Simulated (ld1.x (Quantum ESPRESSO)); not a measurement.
**An ultrasoft potential for germanium, from input to tests**

Task: generate the file, and judge it by its errors in other configurations, its logarithmic derivatives, its ghosts and its cutoff.

The numbers are computed with ld1.x (Quantum ESPRESSO) 7.5 (PBE, scalar-relativistic, spin-unpolarised reference atom).

### 1 The design

Typed settings, in words:

| Property | Result |
| --- | --- |
| element | germanium (Ge, Z = 32) |
| type | ultrasoft |
| frozen core | [Ar] 3d10 |
| valence charge | 4 |
| reference configuration | 4s2 4p2 |
| partial waves | 4s (bound): rcut 1.75, rcutus 2.15 bohr; 4s channel at 4 Ry: rcut 1.75, rcutus 2.15 bohr; 4p (bound): rcut 1.45, rcutus 1.90 bohr; 4p channel at 1.05 Ry: rcut 1.45, rcutus 1.90 bohr; 4d channel at 0.45 Ry: rcut 1.55, rcutus 1.80 bohr; 4d channel at 3 Ry: rcut 1.55, rcutus 1.80 bohr |
| local potential | all-electron potential smoothed inside 1.40 bohr (lloc = -2) |
| core correction | not asked for |
| augmentation charge | PSQ, inside the norm-conserving radii |

The nodes and maxima of the atom's own shells, from an earlier all-electron run, set the scale for the radii.

All-electron outer shells of the reference configuration (PBE, scalar-relativistic, ld1.x):

```tsv
shell	level (eV)	outermost node (bohr)	outermost maximum (bohr)
3p	-115.62	0.23	0.54
3d	-29.31	–	0.50
4s	-11.73	0.77	1.75
4p	-3.90	0.82	2.22
```

### 2 The generation run

Input file Ge.in:

```
 &input
   title='Ge', zed=32., rel=1, dft='PBE', iswitch=3,
   config='[Ar] 3d10 4s2 4p2 4d-2',
   nld=3, rlderiv=2.35, eminld=-3.0, emaxld=5.0, deld=0.02
 /
 &inputp
   pseudotype=3, tm=.true., lloc=-2, rcloc=1.40,
   nlcc=.false.,
   which_augfun='PSQ', rmatch_augfun_nc=.true.,
   file_pseudopw='Ge.UPF', file_wfcaegen='ae.wfc', file_wfcncgen='nc.wfc', file_beta='beta', file_chi='chi', file_wfcusgen='us.wfc'
 /
6
4S  1  0   2.00   0.00  1.75  2.15  0.0
4S  1  0   0.00   4.00  1.75  2.15  0.0
4P  2  1   2.00   0.00  1.45  1.90  0.0
4P  2  1   0.00   1.05  1.45  1.90  0.0
4D  3  2  -2.00   0.45  1.55  1.80  0.0
4D  3  2  -2.00   3.00  1.55  1.80  0.0
 &test
   configts(1)='4s2 4p2'
 /
```

On the command line:

```
$ ld1.x < Ge.in > Ge.out
```

Output in Ge.out (without the banner and most projector matrices):

```text
     Program LD1 v.7.5
     --------------------------- All-electron run ----------------------------

     Ge
     scalar relativistic calculation

     atomic number is 32.00
     dft =PBE   lsd =0 sic =0 latt =0  beta=0.20 tr2=1.0E-14
     Exchange-correlation= PBE
                           (   1   4   3   4   0   0   0)
     mesh =1207 r(mesh) = 100.41023 a.u. xmin = -7.00 dx = 0.01250
     1 Ry =  13.60569312 eV, c = 137.03599908

     n l     nl                  e(Ry)          e(Ha)          e(eV)
     1 0     1S 1( 2.00)      -805.6314      -402.8157    -10961.1741
     2 0     2S 1( 2.00)      -100.8250       -50.4125     -1371.7939
     2 1     2P 1( 6.00)       -88.1036       -44.0518     -1198.7111
     3 0     3S 1( 2.00)       -12.3839        -6.1919      -168.4909
     3 1     3P 1( 6.00)        -8.4979        -4.2490      -115.6205
     3 2     3D 1(10.00)        -2.1543        -1.0772       -29.3109
     4 0     4S 1( 2.00)        -0.8622        -0.4311       -11.7311
     4 1     4P 1( 2.00)        -0.2863        -0.1431        -3.8953

     final scf error:  3.0E-15 reached in  36 iterations

     Etot =   -4197.669992 Ry,   -2098.834996 Ha,  -57112.209742 eV

     Ekin =    4273.695468 Ry,    2136.847734 Ha,   58146.589038 eV
     Encl =  -10116.689522 Ry,   -5058.344761 Ha, -137644.573051 eV
     Eh   =    1804.321722 Ry,     902.160861 Ha,   24549.047641 eV
     Exc  =    -158.997660 Ry,     -79.498830 Ha,   -2163.273369 eV

     normalization and overlap integrals

     s(1S/1S) =  1.000000  <r> =   0.0470  <r2> =    0.0030  r(max) =   0.0309
     s(2S/2S) =  1.000000  <r> =   0.2100  <r2> =    0.0520  r(max) =   0.1754
     s(2P/2P) =  1.000000  <r> =   0.1837  <r2> =    0.0414  r(max) =   0.1418
     s(3S/3S) =  1.000000  <r> =   0.6242  <r2> =    0.4495  r(max) =   0.5402
     s(3P/3P) =  1.000000  <r> =   0.6470  <r2> =    0.4929  r(max) =   0.5402
     s(3D/3D) =  1.000000  <r> =   0.7365  <r2> =    0.6969  r(max) =   0.5012
     s(4S/4S) =  1.000000  <r> =   2.1162  <r2> =    5.1841  r(max) =   1.7494
     s(4P/4P) =  1.000000  <r> =   2.8993  <r2> =   10.0650  r(max) =   2.2184

     ------------------------ End of All-electron run ------------------------

     --------------------- Generating US pseudopotential ---------------------

      Generating local potential from pseudized AE potential:
      Matching radius rcloc =   1.4000
      Enforcing V''(0)=0 (lloc=-2)

      Local pseudo, rcloc= 1.397 Estimated cut-off energy=    16.41 Ry
      Wfc-us  4S rcutus= 2.137  Estimated cut-off energy=    10.36 Ry
      Wfc-us  4S rcutus= 2.137  Estimated cut-off energy=    23.62 Ry
      Wfc-us  4P rcutus= 1.886  Estimated cut-off energy=    20.49 Ry
      Wfc-us  4P rcutus= 1.886  Estimated cut-off energy=    22.66 Ry
      Wfc-us  4D rcutus= 1.794  Estimated cut-off energy=    31.50 Ry
      Wfc-us  4D rcutus= 1.794  Estimated cut-off energy=    34.78 Ry

     Q pseudized with Bessel functions
     Expected ecutrho=     170.4623 due to l1=  2   l2=  2

     ------------------- End of pseudopotential generation -------------------

     [... the all-electron block is printed once more ...]


     Computing logarithmic derivative in   2.34676
     Computing logarithmic derivative in   2.34676
     Computing the partial wave expansion
     R is outside the sphere for l=    0 j= 0.00
     R is outside the sphere for l=    0 j= 0.00
     R is outside the sphere for l=    1 j= 0.00
     R is outside the sphere for l=    1 j= 0.00
     R is outside the sphere for l=    2 j= 0.00
     R is outside the sphere for l=    2 j= 0.00

     ---------------------- Testing the pseudopotential ----------------------

     Ge
     scalar relativistic calculation

     atomic number is 32.00   valence charge is  4.00
     dft =PBE   lsd =0 sic =0 latt =0  beta=0.20 tr2=1.0E-14
     mesh =1207 r(mesh) = 100.41023 xmin = -7.00 dx = 0.01250

     n l     nl             e AE (Ry)        e PS (Ry)    De AE-PS (Ry)
     1 0     4S   1( 2.00)       -0.86222       -0.86222        0.00000
     2 1     4P   1( 2.00)       -0.28630       -0.28630        0.00000

     eps = 6.1E-15  iter =  3

     Etot =   -4197.669992 Ry,   -2098.834996 Ha,  -57112.209742 eV
     Etotps =    -7.549968 Ry,      -3.774984 Ha,    -102.722550 eV

     Ekin =       2.832151 Ry,       1.416076 Ha,      38.533379 eV
     Encl =     -15.809259 Ry,      -7.904629 Ha,    -215.095921 eV
     Ehrt =       5.821259 Ry,       2.910629 Ha,      79.202259 eV
     Ecxc =      -1.960754 Ry,      -0.980377 Ha,     -26.677419 eV
     Epseu=       1.566635 Ry,       0.783317 Ha,      21.315152 eV

     ---------------------- End of pseudopotential test ----------------------
```

It took 0.84 s on 1 thread of Neoverse-V2, shared host. This counts the later configuration tests of the new file too.

All-electron and pseudo partial waves u(r) = r·R(r), from the program's wave files:

| r (bohr) | 4s AE | 4s PS |
| --- | --- | --- |
| 0.108 | 0.1764 | 0.0917 |
| 0.215 | 0.0960 | 0.1811 |
| 0.322 | -0.1907 | 0.2675 |
| 0.430 | -0.3385 | 0.3504 |
| 0.538 | -0.3170 | 0.4277 |
| 0.645 | -0.1929 | 0.4978 |
| 0.752 | -0.0258 | 0.5607 |
| 0.860 | 0.1481 | 0.6162 |
| 0.968 | 0.3068 | 0.6633 |
| 1.075 | 0.4402 | 0.7016 |
| 1.182 | 0.5473 | 0.7316 |
| 1.290 | 0.6297 | 0.7539 |
| 1.398 | 0.6889 | 0.7684 |
| 1.505 | 0.7276 | 0.7756 |
| 1.612 | 0.7497 | 0.7763 |
| 1.720 | 0.7580 | 0.7709 |
| 1.828 | 0.7550 | 0.7601 |
| 1.935 | 0.7431 | 0.7445 |
| 2.042 | 0.7243 | 0.7244 |
| 2.150 | 0.6999 | 0.6999 |
| 2.258 | 0.6717 | 0.6717 |
| 2.365 | 0.6410 | 0.6410 |
| 2.472 | 0.6087 | 0.6087 |
| 2.580 | 0.5752 | 0.5752 |
| 2.688 | 0.5414 | 0.5414 |
| 2.795 | 0.5081 | 0.5081 |

### 3 Testing the new file in other configurations

Input file Ge.test.in:

```
 &input
   title='Ge', zed=32., rel=1, dft='PBE', iswitch=2,
   config='[Ar] 3d10 4s2 4p2 4d-2'
 /
 &test
   file_pseudo='Ge.UPF', nconf=8,
   configts(1)='4s2 4p2',
   configts(2)='4s2 4p1',
   configts(3)='4s2 4p0',
   configts(4)='4s1 4p0',
   configts(5)='4s2 4p2.3',
   configts(6)='4s1 4p3',
   configts(7)='4s1 4p2',
   configts(8)='4s0 4p4'
 /
```

On the command line:

```
$ ld1.x < Ge.test.in > Ge.test.out
```

Ge.test.out, the pseudopotential blocks, cut to the lines that bear on the results:

```text
     ---------------------- Testing the pseudopotential ----------------------

     Ge
     scalar relativistic calculation

     atomic number is 32.00   valence charge is  4.00
     dft =PBE   lsd =0 sic =0 latt =0  beta=0.20 tr2=1.0E-14
     mesh =1207 r(mesh) = 100.41023 xmin = -7.00 dx = 0.01250

     n l     nl             e AE (Ry)        e PS (Ry)    De AE-PS (Ry)
     1 0     4S   1( 2.00)       -0.86222       -0.86222        0.00000
     2 1     4P   1( 2.00)       -0.28630       -0.28630        0.00000

     eps = 6.1E-15  iter =  3

     Etot =   -4197.669992 Ry,   -2098.834996 Ha,  -57112.209742 eV
     Etotps =    -7.549968 Ry,      -3.774984 Ha,    -102.722550 eV

     Ekin =       2.832151 Ry,       1.416076 Ha,      38.533379 eV
     Encl =     -15.809259 Ry,      -7.904629 Ha,    -215.095921 eV
     Ehrt =       5.821259 Ry,       2.910629 Ha,      79.202259 eV
     Ecxc =      -1.960754 Ry,      -0.980377 Ha,     -26.677419 eV
     Epseu=       1.566635 Ry,       0.783317 Ha,      21.315152 eV

     ---------------------- End of pseudopotential test ----------------------

     ---------------------- Testing the pseudopotential ----------------------

     Ge
     [...]
     n l     nl             e AE (Ry)        e PS (Ry)    De AE-PS (Ry)
     1 0     4S   1( 2.00)       -1.45956       -1.46365        0.00409
     2 1     4P   1( 1.00)       -0.82628       -0.82289       -0.00340

     eps = 9.9E-15  iter = 22

     Etot =   -4197.122869 Ry,   -2098.561434 Ha,  -57104.765750 eV
     Etotps =    -7.003875 Ry,      -3.501938 Ha,     -95.292577 eV
     dEtot_ae =       0.547123 Ry
     dEtot_ps =       0.546093 Ry,   Delta E=       0.001030 Ry

     [...]
     ---------------------- End of pseudopotential test ----------------------
```

6 tests gave no usable energy difference (4s2 4p0; 4s1 4p0; 4s2 4p2.3; 4s1 4p3; others); the test run stopped with "negative rho".

Excitation and ionisation energies from 4s2 4p2, with the error of the potential.

| valence configuration | charge | ΔE all-electron (eV) | error AE − PS (meV) |
| --- | --- | --- | --- |
| 4s2 4p1 | +1 | 7.444 | +14 |

### 4 Does it scatter like the atom?

Taken from the files of the generation run. The phase is arctan(r·u′/u) with u = r·R, unwrapped, with energies in Ry. A pole is an energy at which the radial function vanishes at the test radius. The pseudo phase is shifted by a multiple of π to meet the all-electron one at the reference energy. Levels narrower than the energy grid can be missing from the poles. The last column is the largest difference on the grid between −1 and +1 Ry.

| channel | radius (bohr) | reference (Ry) | poles AE | poles PS | window around the reference with phases within 0.05 rad (Ry) | largest difference near zero (rad) |
| --- | --- | --- | --- | --- | --- | --- |
| s | 2.35 | -0.86 | 0.62 | 0.61 | the whole range | 0.000 |
| p | 2.35 | -0.29 | 1.90 | 1.90 | the whole range | 0.000 |
| d | 2.35 | 0.45 | -2.12, 4.16 | -1.04, 4.17 | above -0.9 | 0.035 |

Phases (rad) along the scan:

```
E (Ry)    d AE    d PS    p AE    p PS
 -3.00   1.318   1.333   1.282   1.282
 -2.52   1.267   1.314   1.244   1.244
 -2.04  -1.712   1.288   1.188   1.188
 -1.56  -1.839   1.247   1.097   1.097
 -1.08  -1.890   0.252   0.919   0.919
 -0.60  -1.951  -1.939   0.473   0.473
 -0.12  -2.040  -2.038  -0.504  -0.504
  0.36  -2.197  -2.197  -1.130  -1.130
  0.84  -2.531  -2.530  -1.368  -1.368
  1.32  -3.268  -3.263  -1.486  -1.486
  1.80  -4.011  -4.008  -1.559  -1.559
  2.28  -4.351  -4.350  -1.613  -1.613
  2.76  -4.512  -4.512  -1.660  -1.661
  3.24  -4.605  -4.605  -1.706  -1.707
  3.72  -4.668  -4.667  -1.757  -1.760
  4.20  -4.716  -4.715  -1.822  -1.829
  4.68  -4.758  -4.755  -1.918  -1.936
```

### 5 Cutoff and ghost test in a Bessel basis

This step uses the generator's waves and projectors in a separate script. Basis: spherical Bessel functions vanishing at 20 bohr, q² up to the cutoff; potential fixed at the reference.

All-electron valence levels (Ry): 4s -0.8622, 4p -0.2863. The lowest levels of each channel (Ry) by cutoff; the last column sums, over occupied levels, occupation times the distance from the level at 400 Ry. A positive value at high cutoff is not a bound level.

```csv
cutoff (Ry),s #1,p #1,d #1,f #1,Σ f·Δε (mRy)
6,-0.8616,-0.2848,0.0541,0.1080,4.3
8,-0.8620,-0.2860,0.0541,0.1080,1.1
10,-0.8621,-0.2862,0.0541,0.1080,0.6
12,-0.8621,-0.2862,0.0541,0.1080,0.4
15,-0.8622,-0.2862,0.0541,0.1080,0.3
400,-0.8622,-0.2863,-1.0513,0.1080,0.0
```

The sum stays within 10 mRy from 6 Ry or less and within 1 mRy from 10 Ry. The sum leaves out empty levels, which can need more. Ghost test: ghost state, bound below the all-electron valence or empty levels of the same l: d at -14.3 eV.

### 6 Outcome

```
                                                quantity                                    value
               cutoffs for 10 and 1 mRy, occupied levels                   6 Ry or less and 10 Ry
                                            bound ghosts                           d at -14.30 eV
                            largest test error (AE − PS)  +14 meV, for 4s2 4p1 (6 tests unsolved)
largest phase difference near zero energy, channels read                                0.035 rad
         lowest eigenvalue of the overlap (Bessel basis)                                0.624 (p)
               density cutoff estimated by the generator                                   170 Ry
```

It has a bound ghost (d), a state that the atom doesn't have, and that rules the file out. By total energies transferability is good where solved: the largest error is 14 meV on 7.4 eV, for 4s2 4p1. Atomic tests can pass in spite of a ghost, since they solve only for the levels asked. The test run broke off, so later configurations gave nothing; the verdict rests on few tests. It counts as soft on the atom at that tolerance, with 6 Ry or less needed at the looser tolerance. The slowest occupied level is 4p: taken alone it needs 8 Ry to come within 1 mRy, against 6 Ry or less for 4s. 
